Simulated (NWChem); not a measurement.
System: C₅H₈; SMILES C(C)#CCC

All runs: NWChem. Coordinates come from a B3LYP/6-31G* (spherical d) optimisation. Level SCAN/def2-SVP: energy and gradient on several grids; changes count from the extra-fine grid, which is no exact limit either.

```json
[
 {"grid": "xcoarse", "size of the energy change (μHa)": "20000", "largest change of a gradient component (μHa/bohr)": "10000", "time, medium = 1 (rough)": "about 1"},
 {"grid": "coarse", "size of the energy change (μHa)": "10000", "largest change of a gradient component (μHa/bohr)": "1000", "time, medium = 1 (rough)": "about 1"},
 {"grid": "medium", "size of the energy change (μHa)": "100", "largest change of a gradient component (μHa/bohr)": "4000", "time, medium = 1 (rough)": "about 1"},
 {"grid": "fine", "size of the energy change (μHa)": "4000", "largest change of a gradient component (μHa/bohr)": "2000", "time, medium = 1 (rough)": "about 1"},
 {"grid": "xfine", "size of the energy change (μHa)": "< 10", "largest change of a gradient component (μHa/bohr)": "< 30", "time, medium = 1 (rough)": "3"}
]
```
